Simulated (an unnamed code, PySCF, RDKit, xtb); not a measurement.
# CH4FMgN: a search for the lowest isomer, part 2 of 2

Task: start from the formula CH4FMgN, draw up candidate structures, narrow them down in stages, and characterise the one that lies lowest at 298.15 K.

xtb, the unnamed code and PySCF; isolated molecules. The steps go on from the part before.

## (11) Putting it together

Energies in kcal/mol from c186a; G adds the thermal terms to the CCSD(T)/def2-TZVP energy.

| label | SMILES | spin | PBE0-D3(BJ)/def2-SVP | HF/def2-TZVP | MP2/def2-TZVP | CCSD(T)/def2-TZVP | G | share at equilibrium | T1 |
| --- | --- | --- | --- | --- | --- | --- | --- | --- | --- |
| c186a | C[NH][Mg][F] | singlet | 0.0 | 0.0 | 0.0 | 0.0 | 0.0 | 100.0 % | 0.011 |
| c499a | [CH2][NH][MgH][F] ‡ | singlet | 14.4 | 7.5 | 16.8 | 13.0 | 10.3 | < 0.1 % | 0.012 |
| c125a | [F][Mg]1[CH2][NH2]1 ‡ | singlet | 14.4 | 16.3 | 15.1 | 14.2 | 14.0 | < 0.1 % | 0.010 |

‡ marks the bonded skeleton alone, with all bonds drawn single: no Lewis structure was assigned that passes a check against the bond lengths.

Lowest found: c186a, `C[NH][Mg][F]`, a singlet of point group Cs. Bond lengths: F2–Mg3 1.763 Å, C1–N4 1.444 Å, Mg3–N4 1.887 Å, C1–H5 1.109 Å, C1–H6 1.109 Å, C1–H7 1.104 Å, N4–H8 1.017 Å. Angles: F2–Mg3–N4 179.8°, C1–N4–Mg3 129.9°, C1–N4–H8 109.9°, Mg3–N4–H8 120.2°, N4–C1–H5 113.5°, N4–C1–H6 113.5°, N4–C1–H7 111.0°, H5–C1–H6 106.5°, H5–C1–H7 105.8°, H6–C1–H7 105.8°.

```xyz
8

C    -1.8315   -0.0519    0.6395
F     0.0142    3.8884    2.4446
Mg   -0.5474    2.2480    2.1244
N    -1.1462    0.4898    1.7891
H    -1.2677   -0.8577    0.1273
H    -2.8314   -0.4685    0.8763
H    -2.0028    0.7278   -0.1232
H    -0.9970   -0.2410    2.4800
```

## (12) Density, orbitals and dipole (PBE0/def2-TZVPD)

input.yaml

```yaml
crystal:
  periodic: [false, false, false]
  atoms:
    - symbol: C
      position_ang: [-1.831504, -0.051925, 0.639539]
    - symbol: F
      position_ang: [0.014212, 3.888379, 2.444639]
    - symbol: Mg
      position_ang: [-0.547400, 2.248016, 2.124389]
    - symbol: "N"
      position_ang: [-1.146153, 0.489841, 1.789067]
    - symbol: H
      position_ang: [-1.267746, -0.857686, 0.127329]
    - symbol: H
      position_ang: [-2.831438, -0.468451, 0.876291]
    - symbol: H
      position_ang: [-2.002765, 0.727825, -0.123178]
    - symbol: H
      position_ang: [-0.996961, -0.241038, 2.480021]
basis:
  gaussian:
    orbitals: def2-TZVPD
output:
  forces: true
  orbitals: {seedname: orbitals}
hamiltonian:
  xc: pbe0
```

On the command line:

```bash
dft run input.yaml --threads 1 --pin off --max-ram 2610MiB --events-out events.jsonl --progress --plain --runs-dir runs
```

What it wrote (excerpt; [...] marks lines left out):

```text
Warning: RAYON_NUM_THREADS=1 ignored (pool sized by the plan → 1); use --threads N
Functional definition: PBE0
  name "PBE0"
[...]
1062 factors; their error is unknown
[...]
mean field -10749.18885545 eV, -395.0254043759 hartree, gradient 1.5e-5 eV, S^2 0.000000; 0 other end points of the search recorded, 0 dependent functions left out
[...]
reference -10749.18889974 eV, -395.0254060036 hartree; 19, 19 occupied and 166, 166 virtual orbitals, 1062 factors
Total energy: -10749.18889974 eV, -395.0254060036 hartree
Atom 0 at    -1.831504    -0.051925     0.639539 Å, force    -0.212636    -0.177807    -0.350791 eV/Å
Atom 1 at     0.014212     3.888379     2.444639 Å, force    -0.040858    -0.120290    -0.023141 eV/Å
Atom 2 at    -0.547400     2.248016     2.124389 Å, force     0.014512     0.049516     0.005400 eV/Å
Atom 3 at    -1.146153     0.489841     1.789067 Å, force     0.098678    -0.092215     0.252347 eV/Å
Atom 4 at    -1.267746    -0.857686     0.127329 Å, force    -0.113147     0.208791     0.142207 eV/Å
Atom 5 at    -2.831438    -0.468451     0.876291 Å, force     0.247808     0.118531    -0.030925 eV/Å
Atom 6 at    -2.002765     0.727825    -0.123178 Å, force     0.053112    -0.174386     0.201210 eV/Å
Atom 7 at    -0.996961    -0.241038     2.480021 Å, force    -0.047470     0.187861    -0.196306 eV/Å
Dipole moment:    -0.109455    -0.399464    -0.021621 e Å
```

It took 9 s on 1 thread of AMD EPYC (Zen 3), shared host.

## (13) Frequencies after a tight-binding relaxation (GFN2-xTB)

start.xyz

```xyz
8
c186a
C     -1.831504    -0.051925     0.639539
F      0.014212     3.888379     2.444639
Mg    -0.547400     2.248016     2.124389
N     -1.146153     0.489841     1.789067
H     -1.267746    -0.857686     0.127329
H     -2.831438    -0.468451     0.876291
H     -2.002765     0.727825    -0.123178
H     -0.996961    -0.241038     2.480021
```

On the command line:

```bash
xtb start.xyz --gfn 2 --ohess tight
```

What it wrote (excerpt; [...] marks lines left out):

```text
* xtb version 6.7.1
[...]
          :  # basis functions                  26          :
[...]
          :  # electrons                        22          :
[...]
          :  Hamiltonian                  GFN2-xTB          :
[...]
          :  net charge                          0          :
          :  unpaired electrons                  0          :
[...]
   *** convergence criteria satisfied after 19 iterations ***
[...]
   *** GEOMETRY OPTIMIZATION CONVERGED AFTER 42 ITERATIONS ***
[...]
   *** convergence criteria satisfied after 3 iterations ***
[...]
         ::                     SUMMARY                     ::
         :::::::::::::::::::::::::::::::::::::::::::::::::::::
         :: total energy             -12.419479550718 Eh    ::
         :: gradient norm              0.000366384386 Eh/a0 ::
         :: HOMO-LUMO gap              1.731814792488 eV    ::
         ::.................................................::
         :: SCC energy               -12.507770284247 Eh    ::
         :: -> isotropic ES            0.099369695156 Eh    ::
         :: -> anisotropic ES          0.004389315520 Eh    ::
         :: -> anisotropic XC          0.005771410960 Eh    ::
         :: -> dispersion             -0.003063598924 Eh    ::
         :: repulsion energy           0.088290733529 Eh    ::
         :: add. restraining           0.000000000000 Eh    ::
         :: total charge               0.000000000000 e     ::
         :::::::::::::::::::::::::::::::::::::::::::::::::::::
[...]
        11        2.0000           -0.3726044             -10.1391 (HOMO)
        12                         -0.3089617              -8.4073 (LUMO)
[...]
     #   Z          covCN         q      C6AA      α(0)
     1   6 C        3.913    -0.032    21.077     6.525
     2   9 F        0.639    -0.394    13.483     4.333
     3  12 Mg       1.653     0.429   108.742    24.541
     4   7 N        2.513    -0.325    28.406     7.915
     5   1 H        0.923     0.054     2.276     2.359
     6   1 H        0.924     0.054     2.267     2.355
     7   1 H        0.924     0.058     2.225     2.333
     8   1 H        0.894     0.156     1.355     1.822
[...]
          | TOTAL ENERGY              -12.419479550670 Eh   |
          | TOTAL ENTHALPY            -12.359671393959 Eh   |
          | TOTAL FREE ENERGY         -12.396487940095 Eh   |
          | GRADIENT NORM               0.000366476444 Eh/α |
[...]
```

## (14) Electronic excitations (TD-CAM-B3LYP/def2-SVPD)

An in-house driver calls PySCF's response routines at TD-CAM-B3LYP/def2-SVPD; it has no typed input.

What it wrote:

```text
coarse grid: 7344 points
cycle   1  E = -394.8284585419  dE =  5.176e-02  |g| = 7.611e-01  |ddm| = 3.542e+00
cycle   2  E = -394.6987494097  dE =  1.297e-01  |g| = 1.195e+00  |ddm| = 1.505e+00
cycle   3  E = -394.9481657708  dE = -2.494e-01  |g| = 5.346e-02  |ddm| = 7.747e-01
cycle   4  E = -394.9485246539  dE = -3.589e-04  |g| = 4.465e-02  |ddm| = 1.100e-01
cycle   5  E = -394.9489550046  dE = -4.304e-04  |g| = 5.360e-03  |ddm| = 3.863e-02
cycle   6  E = -394.9489694357  dE = -1.443e-05  |g| = 1.636e-03  |ddm| = 1.278e-02
cycle   7  E = -394.9489709650  dE = -1.529e-06  |g| = 8.013e-04  |ddm| = 4.121e-03
final grid: 66824 points
cycle   8  E = -394.9885970319  dE = -1.532e-05  |g| = 3.039e-03  |ddm| = 2.394e-02
cycle   9  E = -394.9885966202  dE =  4.117e-07  |g| = 3.421e-03  |ddm| = 7.026e-03
cycle  10  E = -394.9885993452  dE = -2.725e-06  |g| = 3.922e-04  |ddm| = 3.089e-03
cycle  11  E = -394.9885993759  dE = -3.064e-08  |g| = 1.541e-04  |ddm| = 4.612e-04
cycle  12  E = -394.9885993818  dE = -5.928e-09  |g| = 1.521e-05  |ddm| = 1.912e-04
cycle  13  E = -394.9885993819  dE = -1.257e-10  |g| = 6.306e-06  |ddm| = 4.187e-05
converged SCF energy = -394.9885993819

Static polarisability (au): isotropic 42.316, principal 37.301 39.475 50.170

Singlet excitations
state   eV       nm        f      main configurations
  1   3.7045    334.7   0.02979   H->L 0.96
  2   4.8796    254.1   0.00234   H->L+1 0.88, H->L+4 0.10
  3   5.6222    220.5   0.05487   H->L+2 0.91
  4   5.7184    216.8   0.00005   H->L+3 0.81
  5   6.7392    184.0   0.09936   H-1->L 0.89
  6   6.8821    180.2   0.00475   H->L+4 0.49, H->L+5 0.35
  7   7.3679    168.3   0.03634   H-2->L 0.93
  8   7.3730    168.2   0.03390   H-3->L 0.93

Triplet excitations (Tamm-Dancoff, eV): 3.3968 4.8398 5.0532
```

The roots found:

```csv
excited state,energy (eV),strength
1,3.704,0.0298
2,4.880,0.0023
3,5.622,0.0549
4,5.718,0.0001
5,6.739,0.0994
6,6.882,0.0047
7,7.368,0.0363
8,7.373,0.0339
```

## (15) NMR shieldings (GIAO PBE0/pcSseg-1)

An in-house driver calls PySCF's response routines at GIAO PBE0/pcSseg-1; it has no typed input.

What it wrote:

```text
coarse grid: 7344 points
cycle   1  E = -394.7338629657  dE =  9.840e-02  |g| = 8.590e-01  |ddm| = 2.576e+00
cycle   2  E = -394.5006331225  dE =  2.332e-01  |g| = 1.450e+00  |ddm| = 1.512e+00
cycle   3  E = -394.8725498629  dE = -3.719e-01  |g| = 5.359e-02  |ddm| = 9.742e-01
cycle   4  E = -394.8726415811  dE = -9.172e-05  |g| = 5.100e-02  |ddm| = 7.107e-02
cycle   5  E = -394.8731546728  dE = -5.131e-04  |g| = 6.882e-03  |ddm| = 3.600e-02
cycle   6  E = -394.8731630054  dE = -8.333e-06  |g| = 2.866e-03  |ddm| = 5.810e-03
final grid: 66824 points
cycle   7  E = -394.8992133701  dE = -1.316e-05  |g| = 7.073e-03  |ddm| = 1.158e-02
cycle   8  E = -394.8991988609  dE =  1.451e-05  |g| = 1.082e-02  |ddm| = 1.260e-02
cycle   9  E = -394.8992239054  dE = -2.504e-05  |g| = 4.952e-04  |ddm| = 7.616e-03
cycle  10  E = -394.8992239373  dE = -3.200e-08  |g| = 1.561e-04  |ddm| = 3.094e-04
cycle  11  E = -394.8992239418  dE = -4.474e-09  |g| = 4.863e-05  |ddm| = 1.138e-04
cycle  12  E = -394.8992239422  dE = -3.588e-10  |g| = 1.560e-05  |ddm| = 3.224e-05
converged SCF energy = -394.8992239422

GIAO shielding tensors (ppm)
atom      isotropic    diamagn.    paramagn.     s11        s22        s33       span
  0 C      146.458     241.232     -94.775    120.949    136.248    182.177     61.228
  1 F      427.360     473.489     -46.128    393.315    409.405    479.361     86.046
  2 Mg     509.321     708.301    -198.980    407.069    439.413    681.480    274.411
  3 N      285.150     319.127     -33.978    241.060    282.253    332.136     91.076
  4 H       28.095      29.452      -1.358     22.874     26.069     35.341     12.466
  5 H       28.094      27.273       0.821     22.873     26.069     35.341     12.468
  6 H       28.898      29.080      -0.182     24.740     26.864     35.089     10.349
  7 H       33.070      32.089       0.981     23.645     31.232     44.332     20.686
```

Isotropic shieldings, averaged over atoms that the bond graph makes equivalent (absolute, not shifts):

| atoms | shielding (ppm) |
| --- | --- |
| C1 | 146.5 |
| F2 | 427.4 |
| Mg3 | 509.3 |
| N4 | 285.1 |
| H5, H6, H7 | 28.36 |
| H8 | 33.07 |

## (16) The cation at the same geometry (PBE0/def2-TZVPD)

input.yaml: that of step 12 with these lines changed.

```diff
@@ -9,3 +9,3 @@
       position_ang: [-0.547400, 2.248016, 2.124389]
-    - symbol: "N"
+    - symbol: N
       position_ang: [-1.146153, 0.489841, 1.789067]
@@ -22,5 +22,6 @@
     orbitals: def2-TZVPD
-output:
-  forces: true
-  orbitals: {seedname: orbitals}
+total_charge: 1
+magnetization:
+  spin_polarized: true
+  initial_magnetization: 1
 hamiltonian:
```

On the command line:

```bash
dft run input.yaml --threads 1 --pin off --max-ram 2610MiB --events-out events.jsonl --progress --plain --runs-dir runs
```

What it wrote:

```text
Warning: RAYON_NUM_THREADS=1 ignored (pool sized by the plan → 1); use --threads N
[... 2 set-up lines as earlier in the session ...]
  parameter a = 0.25
  parameter kappa = 0.804
  parameter beta = 0.06672455060314922
  exchange = (1 - a)*pbe_x(kappa = kappa, mu = beta*pi^2/3) + a*exact_x
  correlation = pbe_c(beta = beta)
1062 factors; their error is unknown
mean field evaluation 1: about -10724.8938 eV, gradient 6.9e1 eV
mean field evaluation 2: about -10604.2230 eV, gradient 1.7e2 eV
mean field evaluation 4: about -10740.2567 eV, gradient 1.3e1 eV
mean field evaluation 8: about -10740.8953 eV, gradient 2.2e-1 eV
mean field evaluation 16: about -10740.9352 eV, gradient 1.8e-4 eV
mean field -10740.93521258 eV, -394.7220885949 hartree, gradient 3.3e-5 eV, S^2 0.754880; 0 other end points of the search recorded, 0 dependent functions left out
reference -10740.93525991 eV, -394.7220903341 hartree; 19, 18 occupied and 166, 167 virtual orbitals, 1062 factors
Total energy: -10740.93525991 eV, -394.7220903341 hartree
```

Run time: 11 s. Hardware: 1 thread of AMD EPYC (Zen 3), shared host.

Difference from the parent: 8.25 eV.

## (17) The anion at the same geometry (PBE0/def2-TZVPD)

input.yaml: that of step 16 with these lines changed.

```diff
@@ -9,3 +9,3 @@
       position_ang: [-0.547400, 2.248016, 2.124389]
-    - symbol: N
+    - symbol: "N"
       position_ang: [-1.146153, 0.489841, 1.789067]
@@ -20,9 +20,6 @@
 basis:
-  gaussian:
-    orbitals: def2-TZVPD
-total_charge: 1
-magnetization:
-  spin_polarized: true
-  initial_magnetization: 1
-hamiltonian:
-  xc: pbe0
+  gaussian: {orbitals: def2-TZVPD}
+hamiltonian: {xc: pbe0}
+total_charge: -1
+scf: {lower_state_search: off}
+magnetization: {spin_polarized: true, initial_magnetization: 1}
```

On the command line:

```bash
dft run input.yaml --threads 1 --pin off --max-ram 2610MiB --events-out events.jsonl --progress --plain --runs-dir runs
```

What it wrote (excerpt; [...] marks lines left out):

```text
Warning: RAYON_NUM_THREADS=1 ignored (pool sized by the plan → 1); use --threads N
[... 2 set-up lines as earlier in the session ...]
[...]
1062 factors; their error is unknown
[...]
mean field -10749.19952025 eV, -395.0257963002 hartree, gradient 5.2e-6 eV, S^2 0.751554; 0 other end points of the search recorded, 0 dependent functions left out
reference -10749.19956099 eV, -395.0257977971 hartree; 20, 19 occupied and 165, 166 virtual orbitals, 1062 factors
Total energy: -10749.19956099 eV, -395.0257977971 hartree
Checks for a lower state left out: stability, starts, cluster_reference, orbital_swaps, neighbouring_geometries, increment
```

It took 7.2 s on 1 thread of AMD EPYC (Zen 3), shared host.

Parent less the species with the added electron: 0.01 eV.

## (18) The triplet at the same geometry (PBE0/def2-TZVPD)

input.yaml: that of step 17 with these lines changed.

```diff
@@ -9,3 +9,3 @@
       position_ang: [-0.547400, 2.248016, 2.124389]
-    - symbol: "N"
+    - symbol: N
       position_ang: [-1.146153, 0.489841, 1.789067]
@@ -20,6 +20,8 @@
 basis:
-  gaussian: {orbitals: def2-TZVPD}
-hamiltonian: {xc: pbe0}
-total_charge: -1
-scf: {lower_state_search: off}
-magnetization: {spin_polarized: true, initial_magnetization: 1}
+  gaussian:
+    orbitals: def2-TZVPD
+hamiltonian:
+  xc: pbe0
+magnetization:
+  spin_polarized: true
+  initial_magnetization: 2
```

On the command line:

```bash
dft run input.yaml --threads 1 --pin off --max-ram 2610MiB --events-out events.jsonl --progress --plain --runs-dir runs
```

What it wrote (excerpt; [...] marks lines left out):

```text
Warning: RAYON_NUM_THREADS=1 ignored (pool sized by the plan → 1); use --threads N
[... 7 set-up lines as earlier in the session ...]
1062 factors; their error is unknown
mean field evaluation 1: about -10738.8392 eV, gradient 4.3e1 eV
mean field evaluation 2: about -10712.3025 eV, gradient 9.7e1 eV
mean field evaluation 4: about -10745.7879 eV, gradient 3.9e0 eV
mean field evaluation 8: about -10745.8575 eV, gradient 1.5e-1 eV
mean field evaluation 16: about -10745.8975 eV, gradient 1.8e-4 eV
mean field -10745.89749910 eV, -394.9044492611 hartree, gradient 9.0e-5 eV, S^2 2.004778; 0 other end points of the search recorded, 0 dependent functions left out
reference -10745.89754453 eV, -394.9044509306 hartree; 20, 18 occupied and 165, 167 virtual orbitals, 1062 factors
Total energy: -10745.89754453 eV, -394.9044509306 hartree
```

Wall time 11 s (1 thread of AMD EPYC (Zen 3), shared host).

It lies 3.29 eV above the singlet.

## (19) Stability of the closed-shell solution (PBE0/def2-SVP)

job.py

```python
# C[NH][Mg][F]
from pyscf import gto, dft

molecule = gto.M(
    atom='''
C   -1.831504  -0.051925   0.639539
F    0.014212   3.888379   2.444639
Mg  -0.547400   2.248016   2.124389
N   -1.146153   0.489841   1.789067
H   -1.267746  -0.857686   0.127329
H   -2.831438  -0.468451   0.876291
H   -2.002765   0.727825  -0.123178
H   -0.996961  -0.241038   2.480021
''',
    max_memory=1860,
    verbose=3,
    basis='def2-svp',
)

myscf = dft.RKS(molecule)
myscf.xc = 'pbe0'
myscf = myscf.density_fit(auxbasis='def2-universal-jkfit')
myscf.grids.level = 3
myscf.max_cycle = 100
myscf.kernel()
if not myscf.converged:
    myscf = myscf.newton().run(myscf.mo_coeff, myscf.mo_occ)

e_final = myscf.e_tot
print('E(%s) = %.9f' % ('PBE0', e_final))
mo_i, mo_e, stable_i, stable_e = myscf.stability(internal=True, external=True, return_status=True)
print('stable: internal', stable_i, 'external', stable_e)
```

On the command line:

```bash
OMP_NUM_THREADS=1 python job.py
```

What it wrote:

```text
converged SCF energy = -394.722413062988
E(PBE0) = -394.722413063
<class 'pyscf.df.df_jk.DFRKS'> wavefunction is stable in the internal stability analysis
<class 'pyscf.df.df_jk.DFRKS'> wavefunction is stable in the real -> complex stability analysis
<class 'pyscf.df.df_jk.DFRKS'> wavefunction is stable in the RHF/RKS -> UHF/UKS stability analysis
stable: internal True external True
```

## (20) Outcome

This closing draws on all 2 parts.

```
                                                       quantity                                                                    value
                                         lowest structure found                                                C[NH][Mg][F], singlet, Cs
                                                  next finalist                  [CH2][NH][MgH][F] ‡, singlet, 10.3 kcal/mol higher in G
                      share at equilibrium, among the finalists                                                                  100.0 %
                                                         funnel  24 starts, 12 minima at GFN2-xTB, 7 screening runs, 4 relaxed, 3 ranked
harmonic wavenumbers, lowest and highest (PBE0-D3(BJ)/def2-SVP)                                                        101 and 3594 cm⁻¹
                            rotational constants, same geometry                                             1.324, 0.07382, 0.07086 cm⁻¹
                                dipole moment (PBE0/def2-TZVPD)                                                                   1.99 D
                                  HOMO energy (PBE0/def2-TZVPD)                                                                 -6.02 eV
                                  LUMO energy (PBE0/def2-TZVPD)                                                                 -1.26 eV
                                HOMO–LUMO gap (PBE0/def2-TZVPD)                                                                  4.76 eV
                     lowest excitation (TD-CAM-B3LYP/def2-SVPD)                                                      3.70 eV (f = 0.030)
            lowest triplet excitation, same level, Tamm-Dancoff                                                                  3.40 eV
                                     vertical ionisation energy                                                                  8.25 eV
                                     vertical electron affinity                                                                  0.01 eV
                                  vertical triplet less singlet                                                                 +3.29 eV
```

The lowest structure found is `C[NH][Mg][F]`. The margin of 10.3 kcal/mol over the next finalist is beyond the usual error of the last level; it says nothing of structures that weren't ranked. PBE0-D3(BJ)/def2-SVP, HF/def2-TZVP and MP2/def2-TZVP already put its bonding pattern lowest among the structures in one piece. Lowest found is not proven lowest: the search is finite, and each finalist counts with one conformer. Patterns outside the rules of the enumeration were met only by chance. Bonds to the alkali or alkaline-earth atom are largely ionic, and its place along soft bends is ill-defined.

‡ marks the bonded skeleton alone, with all bonds drawn single: no Lewis structure was assigned that passes a check against the bond lengths.
